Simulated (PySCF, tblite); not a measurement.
# C₅H₁₁ClGe: geometry, infrared bands and NMR shifts

Wanted: the infrared bands and NMR shifts of C₅H₁₁ClGe (`C[C@@H]1C[C@@H](Cl)[CH2][GeH2]1`), by calculation.

Computed with tblite 0.8.0 and PySCF 2.14.0, with density-fitted response routines of our own, on a single molecule in the gas phase. Atoms count from 0, in the outputs and in this text.

### Step 1. The starting structure

18 atoms, charge 0, multiplicity 1; geometry from: force field or distance geometry start.

Bonds of the start (Å): C0–C1 1.53, C1–C2 1.46, C2–C3 1.45, C3–Cl4 1.80, C3–C5 1.46, C5–Ge6 1.94, Ge6–C1 1.94, C0–H7 1.11, C0–H8 1.10, C0–H9 1.10, C1–H10 1.13, C2–H11 1.12, C2–H12 1.11, C3–H13 1.12, C5–H14 1.11, C5–H15 1.12, Ge6–H16 1.53, Ge6–H17 1.54.

### Step 2. Relaxing the molecule with GFN2-xTB

The job: settings as JSON, then the geometry in Å.

```
{"job": {"kind": "relax", "xc": "GFN2-xTB", "basis": "xTB"}, "charge": 0, "multiplicity": 1}
C      2.140300    -0.514900    -0.351100
C      0.737800    -0.385300     0.255500
C     -0.277200    -1.090000    -0.519100
C     -1.538500    -0.398300    -0.733100
Cl    -2.842900    -1.209300     0.211500
C     -1.590500     1.030400    -0.421200
Ge     0.219800     1.474700     0.104000
H      2.813900    -0.749800     0.499100
H      2.396700     0.474500    -0.770300
H      2.165600    -1.276200    -1.144400
H      0.771800    -0.728800     1.327500
H     -0.491300    -2.061200     0.003900
H      0.163700    -1.404600    -1.485000
H     -1.853600    -0.528100    -1.795000
H     -1.840000     1.673800    -1.293200
H     -2.320500     1.274600     0.390200
H      1.029800     2.182500    -0.990800
H      0.306400     2.242400     1.435100
```

Launch:

```sh
$ OMP_NUM_THREADS=1 python probes_run.py task.json out
```

This one command runs all jobs of the session in turn.

Log:

```text
step      E/eV     max force
  0    -618.91659    3.686
  1    -619.29267    0.941
  2    -619.35738    0.632
  3    -619.42852    0.581
  4    -619.46344    0.535
  5    -619.50592    0.407
  6    -619.52514    0.355
  7    -619.53918    0.268
  8    -619.54739    0.219
  9    -619.55485    0.193
 10    -619.56141    0.168
 11    -619.56757    0.228
 12    -619.57313    0.205
 13    -619.57835    0.157
 14    -619.58332    0.174
 15    -619.58829    0.166
 16    -619.59342    0.174
 17    -619.59881    0.191
 18    -619.60481    0.179
 19    -619.61214    0.251
 20    -619.62088    0.275
 21    -619.63078    0.245
 22    -619.64278    0.238
 23    -619.65675    0.334
 24    -619.67206    0.335
 25    -619.68908    0.302
 26    -619.70734    0.269
 27    -619.72576    0.305
 28    -619.74413    0.309
 29    -619.76338    0.298
 30    -619.77285    0.717
 31    -619.77191    0.613
 32    -619.80862    0.292
 33    -619.82461    0.261
 34    -619.87304    0.346
 35    -619.88255    0.267
 36    -619.90100    0.246
 37    -619.90955    0.260
 38    -619.92694    0.266
 39    -619.93732    0.273
 40    -619.94614    0.234
 41    -619.95291    0.234
 42    -619.95988    0.273
 43    -619.96619    0.212
 44    -619.97141    0.159
 45    -619.97555    0.165
 46    -619.97854    0.130
 47    -619.98125    0.097
 48    -619.98282    0.077
 49    -619.98414    0.103
 50    -619.98564    0.110
 51    -619.98728    0.089
 52    -619.98865    0.082
 53    -619.98980    0.082
 54    -619.99112    0.083
 55    -619.99282    0.112
 56    -619.99450    0.086
 57    -619.99580    0.093
 58    -619.99692    0.092
 59    -619.99831    0.102
 60    -620.00044    0.127
 61    -620.00339    0.137
 62    -620.00673    0.136
 63    -620.01004    0.123
 64    -620.01353    0.161
 65    -620.01772    0.207
 66    -620.02270    0.220
 67    -620.02812    0.209
 68    -620.03370    0.231
 69    -620.03961    0.234
 70    -620.04583    0.172
 71    -620.05092    0.186
 72    -620.05405    0.159
 73    -620.05345    0.253
 74    -620.05918    0.212
 75    -620.06218    0.165
 76    -620.06938    0.116
 77    -620.07215    0.098
 78    -620.07343    0.085
 79    -620.07533    0.071
 80    -620.07720    0.084
 81    -620.07896    0.098
 82    -620.08022    0.075
 83    -620.08124    0.076
 84    -620.08203    0.058
 85    -620.08255    0.046
 86    -620.08287    0.037
 87    -620.08314    0.047
 88    -620.08339    0.047
 89    -620.08362    0.042
 90    -620.08385    0.037
 91    -620.08407    0.029
 92    -620.08426    0.029
 93    -620.08442    0.025
 94    -620.08460    0.028
 95    -620.08482    0.031
 96    -620.08509    0.040
 97    -620.08541    0.046
 98    -620.08577    0.047
 99    -620.08616    0.050
100    -620.08655    0.043
101    -620.08687    0.033
102    -620.08706    0.025
103    -620.08717    0.022
104    -620.08727    0.020
105    -620.08737    0.020
106    -620.08745    0.021
107    -620.08749    0.018
108    -620.08753    0.013
109    -620.08757    0.015
110    -620.08762    0.014
111    -620.08765    0.008
```

The steps of the relaxation: (not every step is listed)

```tsv
step	energy from step 0 (eV)	largest force (eV/Å)
0	0.0000	3.6859
1	-0.3761	0.9409
2	-0.4408	0.6320
3	-0.5119	0.5806
4	-0.5468	0.5354
5	-0.5893	0.4072
6	-0.6085	0.3549
7	-0.6226	0.2676
8	-0.6308	0.2192
17	-0.6822	0.1911
26	-0.7908	0.2687
35	-0.9660	0.2668
44	-1.0548	0.1590
53	-1.0732	0.0823
62	-1.0901	0.1358
71	-1.1343	0.1862
80	-1.1606	0.0841
89	-1.1670	0.0425
98	-1.1692	0.0471
106	-1.1709	0.0208
107	-1.1709	0.0185
108	-1.1709	0.0132
109	-1.1710	0.0147
110	-1.1710	0.0136
111	-1.1711	0.0083
```

Close pairs (by a distance rule), those that changed most:

```tsv
bond	before (Å)	after (Å)	change (Å)
C1–C2	1.458	1.534	+0.076
C2–C3	1.454	1.521	+0.067
C1–Ge6	1.937	2.002	+0.065
C3–C5	1.463	1.516	+0.053
C5–Ge6	1.937	1.983	+0.046
Ge6–H17	1.539	1.500	-0.039
C1–H10	1.126	1.092	-0.034
C2–H11	1.124	1.092	-0.032
```

The next job starts from the end point, and lists it.

### Step 3. Vibrational analysis with GFN2-xTB

The job: settings as JSON, then the geometry in Å.

```
{"job": {"kind": "ir", "xc": "GFN2-xTB", "basis": "xTB"}, "charge": 0, "multiplicity": 1}
C      2.156114    -0.586451    -0.368117
C      0.743835    -0.456815     0.183807
C     -0.295914    -1.061466    -0.769042
C     -1.644432    -0.387235    -0.565995
Cl    -2.155532    -0.665589     1.118931
C     -1.485731     1.111872    -0.728706
Ge     0.102697     1.425671     0.416006
H      2.880140    -0.192389     0.342347
H      2.255781    -0.031354    -1.300007
H      2.399270    -1.630360    -0.564318
H      0.694344    -0.982024     1.139904
H     -0.379913    -2.141016    -0.628953
H      0.008147    -0.878555    -1.803726
H     -2.417411    -0.816810    -1.208066
H     -1.287678     1.347778    -1.775528
H     -2.389196     1.639365    -0.431805
H      1.035813     2.465995    -0.150810
H     -0.229092     1.845701     1.817662
```

Log:

```text
mode    cm-1     km/mol
  1      76.9      1.00
  2     117.9      2.54
  3     218.2      0.37
  4     228.3      0.04
  5     261.4      2.43
  6     322.9      2.62
  7     368.2      5.96
  8     373.5      6.18
  9     450.9     43.83
 10     503.6      4.02
 11     550.9     29.81
 12     582.1     33.89
 13     608.9     74.01
 14     631.7     81.25
 15     739.0     30.86
 16     793.5     56.02
 17     836.7    204.09
 18     905.2      3.08
 19     913.0      6.21
 20     974.0      9.13
 21    1005.3      2.92
 22    1043.3     10.02
 23    1097.9      1.92
 24    1108.8      2.41
 25    1123.0      2.17
 26    1151.1      1.86
 27    1197.0     13.59
 28    1219.7     26.36
 29    1252.9      2.56
 30    1266.4      3.44
 31    1289.1      0.42
 32    1327.0      1.70
 33    1414.0      0.98
 34    1452.9      6.67
 35    1480.8      2.65
 36    1497.6      1.51
 37    1502.6      4.11
 38    1942.3    283.09
 39    2023.4    469.95
 40    2936.3     31.04
 41    2946.4      3.15
 42    2951.5     40.69
 43    2964.9     68.41
 44    2977.5     34.13
 45    3003.2     53.60
 46    3007.6     11.09
 47    3009.7     47.31
 48    3024.2     23.18
```

Which atoms move in the most intense modes:

```tsv
cm⁻¹	km/mol	atoms
609	74.0	H17 43 %, C5 21 %, C1 13 %
632	81.2	H16 26 %, C3 24 %, Cl4 15 %, C5 14 %
794	56.0	H14 27 %, C5 26 %, H15 25 %
837	204.1	H17 49 %, H16 48 %
1942	283.1	H16 76 %, H17 23 %
2023	469.9	H17 76 %, H16 23 %
2965	68.4	H14 83 %
3003	53.6	H9 53 %, H8 37 %
```

### Step 4. NMR shieldings: PBE0/pcSseg-1

Same as in step 3 but for these lines:

```diff
@@ -1,2 +1,2 @@
-{"job": {"kind": "ir", "xc": "GFN2-xTB", "basis": "xTB"}, "charge": 0, "multiplicity": 1}
+{"job": {"kind": "nmr", "xc": "PBE0", "basis": "pcSseg-1"}, "charge": 0, "multiplicity": 1}
 C      2.156114    -0.586451    -0.368117
```

Level: GIAO PBE0/pcSseg-1 NMR shielding, non-relativistic, gas phase.

Log:

```text
coarse grid: 66824 points
cycle   1  E = -2733.3577672310  dE =  5.552e-02  |g| = 9.204e-01  |ddm| = 3.846e+00
cycle   2  E = -2733.3261554060  dE =  3.161e-02  |g| = 9.567e-01  |ddm| = 1.066e+00
cycle   3  E = -2733.4375031092  dE = -1.113e-01  |g| = 9.858e-02  |ddm| = 6.596e-01
cycle   4  E = -2733.4392025065  dE = -1.699e-03  |g| = 4.064e-02  |ddm| = 1.247e-01
cycle   5  E = -2733.4395962731  dE = -3.938e-04  |g| = 6.248e-03  |ddm| = 4.400e-02
cycle   6  E = -2733.4396048004  dE = -8.527e-06  |g| = 2.058e-03  |ddm| = 8.332e-03
final grid: 139920 points
cycle   7  E = -2733.4396087896  dE =  4.804e-07  |g| = 2.571e-03  |ddm| = 5.519e-03
cycle   8  E = -2733.4396073573  dE =  1.432e-06  |g| = 3.526e-03  |ddm| = 6.003e-03
cycle   9  E = -2733.4396103846  dE = -3.027e-06  |g| = 2.941e-04  |ddm| = 3.518e-03
cycle  10  E = -2733.4396104060  dE = -2.138e-08  |g| = 3.597e-05  |ddm| = 3.677e-04
cycle  11  E = -2733.4396104062  dE = -2.269e-10  |g| = 4.730e-06  |ddm| = 3.016e-05
converged SCF energy = -2733.4396104062

GIAO shielding tensors (ppm)
atom      isotropic    diamagn.    paramagn.     s11        s22        s33       span
  0 C      166.207     243.618     -77.411    155.803    158.271    184.548     28.745
  1 C      165.089     246.352     -81.263    147.972    171.568    175.728     27.756
  2 C      137.178     247.403    -110.225    115.214    137.290    159.029     43.816
  3 C      117.676     249.366    -131.690    105.298    112.364    135.367     30.070
  4 Cl     775.751    1148.173    -372.422    575.798    727.384   1024.072    448.273
  5 C      160.292     250.525     -90.234    140.485    149.889    190.500     50.015
  6 Ge    1446.317    2754.275   -1307.958   1329.922   1422.955   1586.073    256.151
  7 H       30.099      28.266       1.832     24.631     27.712     37.954     13.323
  8 H       30.723      29.359       1.364     25.907     29.369     36.892     10.985
  9 H       30.266      28.173       2.093     24.883     27.630     38.284     13.402
 10 H       29.547      30.683      -1.137     24.182     28.917     35.541     11.359
 11 H       29.279      30.508      -1.228     24.716     27.540     35.583     10.867
 12 H       30.563      31.731      -1.169     25.985     28.998     36.706     10.721
 13 H       27.096      30.383      -3.287     22.410     25.060     33.819     11.409
 14 H       30.557      30.599      -0.042     25.492     26.737     39.443     13.951
 15 H       30.023      30.445      -0.422     25.469     27.314     37.286     11.816
 16 H       27.856      29.317      -1.461     21.179     22.486     39.904     18.725
 17 H       27.189      29.041      -1.851     20.120     22.457     38.991     18.871
```

Run time: 81 s. Hardware: 1 thread of Arm Neoverse N1, shared host; peak memory 1 GiB.

The references, computed at this level on geometries of the same kind, shield at (ppm): 1H TMS 31.72, 13C TMS 186.9, 73Ge GeMe4 1331, 35Cl HCl 950. Their shielding less the atom's gives the shift. The references are single molecules in the gas phase. Atoms listed in one row are averaged.

```tsv
atoms	environment	σ (ppm)	δ (ppm)
C3	sp3 CH bonded to Cl	117.7	69.2
C2	sp3 CH2 in a ring	137.2	49.7
C5	sp3 CH2 bonded to Ge	160.3	26.6
C1	sp3 CH bonded to Ge	165.1	21.8
C0	methyl carbon	166.2	20.7
H13	hydrogen on an sp3 CH bonded to Cl	27.10	4.62
H17	hydrogen on a germanium bonded to 2 C, in a 5-membered ring	27.19	4.53
H16	hydrogen on a germanium bonded to 2 C, in a 5-membered ring	27.86	3.86
H11	hydrogen on an sp3 CH2 in a ring	29.28	2.44
H10	hydrogen on an sp3 CH bonded to Ge	29.55	2.17
H15	hydrogen on an sp3 CH2 bonded to Ge	30.02	1.69
H7, H8, H9	hydrogen on a methyl carbon	30.36	1.35
H14	hydrogen on an sp3 CH2 bonded to Ge	30.56	1.16
H12	hydrogen on an sp3 CH2 in a ring	30.56	1.15
Cl4	chlorine bonded to C	776	174
Ge6	germanium bonded to 2 C, 2 H, in a 5-membered ring	1446	-115
```

Charges from the same density, by scheme (e):

```tsv
atoms	Mulliken	IAO	Hirshfeld	ESP fit
C0	-0.18	-0.41	-0.12	-0.58
C1	-0.57	-0.33	-0.10	0.28
C2	-0.06	-0.26	-0.08	-0.28
C3	-0.30	-0.08	0.01	-0.05
Cl4	-0.11	-0.12	-0.04	-0.17
C5	-0.36	-0.51	-0.16	-0.27
Ge6	0.40	0.58	0.32	0.21
```

Mayer bond orders: C0–C1 1.03, C1–C2 0.95, C2–C3 0.99, C3–Cl4 0.98, C3–C5 0.97, C5–Ge6 0.92, Ge6–C1 0.90.

Ring of atoms C1, C2, C3, C5, Ge6: NICS(0) -5.8, NICS(1) -5.4, NICS(1)zz -7.4 ppm (means of both faces; NICS(1) differs between them: -7.2 and -3.5).

The two faces differ (NICS(1)zz -12.4 and -2.5 ppm).

Orbitals, density, ELF and potential are computed afterwards from the orbital file.

Frontier orbitals at PBE0/pcSseg-1, with the share of their density that lies nearest to each atom:

```tsv
orbital	energy (eV)	lies on
HOMO	-7.79	C1 28 %; Ge6 19 %; C5 13 %
LUMO	0.80	Cl4 15 %; Ge6 12 %; C3 11 %
```

ELF in a plane through or near 7 of the atoms.

Ten even steps from '0' (0.00) to '9' (1.00):
```
0000000000000000000000000000
0000000000000000000000000000
0000000000000000000000000000
0000000000145521000000000000
0000000000489863100000000000
0000000000378622221000000000
0000034200144243132123200000
0000699950033364176799950000
0001799983367412686899970000
0000257635866611475678720000
0000137545856722489511000000
0000599995358439733620000000
0000799991034237859986000000
0000179830058973159998100000
0000001100179982028996000000
0000000000057861000210000000
0000000000000100000000000000
0000000000000000000000000000
0000000000000000000000000000
0000000000000000000000000000
```
The map spans 10.9 Å across and 10.3 Å up, centred on the molecule. Atoms in the plane (x, y in Å): C0 (-2.2, 0.0), C2 (0.0, -1.2), C3 (1.5, -0.9), Ge6 (0.3, 1.6), H9 (-2.8, -1.0), H13 (2.1, -1.7), H15 (2.8, 0.8).

On the surface of density 0.002 e/bohr³ the electrostatic potential runs from -0.74 V near Cl4 to 0.89 V near H13.

### Step 5. What came out

```
                                                              quantity                                                     value
                             strongest single infrared mode (GFN2-xTB)                                     2023 cm⁻¹, 470 km/mol
                                          zero-point energy (GFN2-xTB)                                             89.6 kcal/mol
                                13C shifts against TMS (PBE0/pcSseg-1)                          69.2, 49.7, 26.6, 21.8, 20.7 ppm
1H shifts against TMS (PBE0/pcSseg-1, means over atoms taken as alike)  4.62, 4.53, 3.86, 2.44, 2.17, 1.69, 1.35, 1.16, 1.15 ppm
                               35Cl shifts against HCl (PBE0/pcSseg-1)                                                   174 ppm
                             73Ge shifts against GeMe4 (PBE0/pcSseg-1)                                                  -115 ppm
                                 surface potential, least and greatest                                        -0.74 V and 0.89 V
```

**Reading.** The optimisation took 111 steps and gained 1.171 eV; among the close pairs (by a distance rule), C1–C2 changed most, from 1.458 to 1.534 Å. No mode is imaginary among the 48: a minimum at this level. The strongest single mode, at 2023 cm⁻¹, moves mainly H17. Unscaled tight-binding wavenumbers are off by several per cent, some by more. Its intensities can rank the bands wrongly. The most deshielded carbon is C3 (sp3 CH bonded to Cl), at 69.2 ppm: deshielded by the electronegative neighbour. H13 (hydrogen on an sp3 CH bonded to Cl) lies farthest downfield among hydrogen, at 4.62 ppm; its carbon carries Cl, an electronegative neighbour. At PBE0/pcSseg-1: Shielding is most anisotropic at Cl4 (span 448 ppm, paramagnetic term -372 ppm). Spin-orbit coupling is left out, which matters for shieldings and couplings at and beside the heavy atoms.
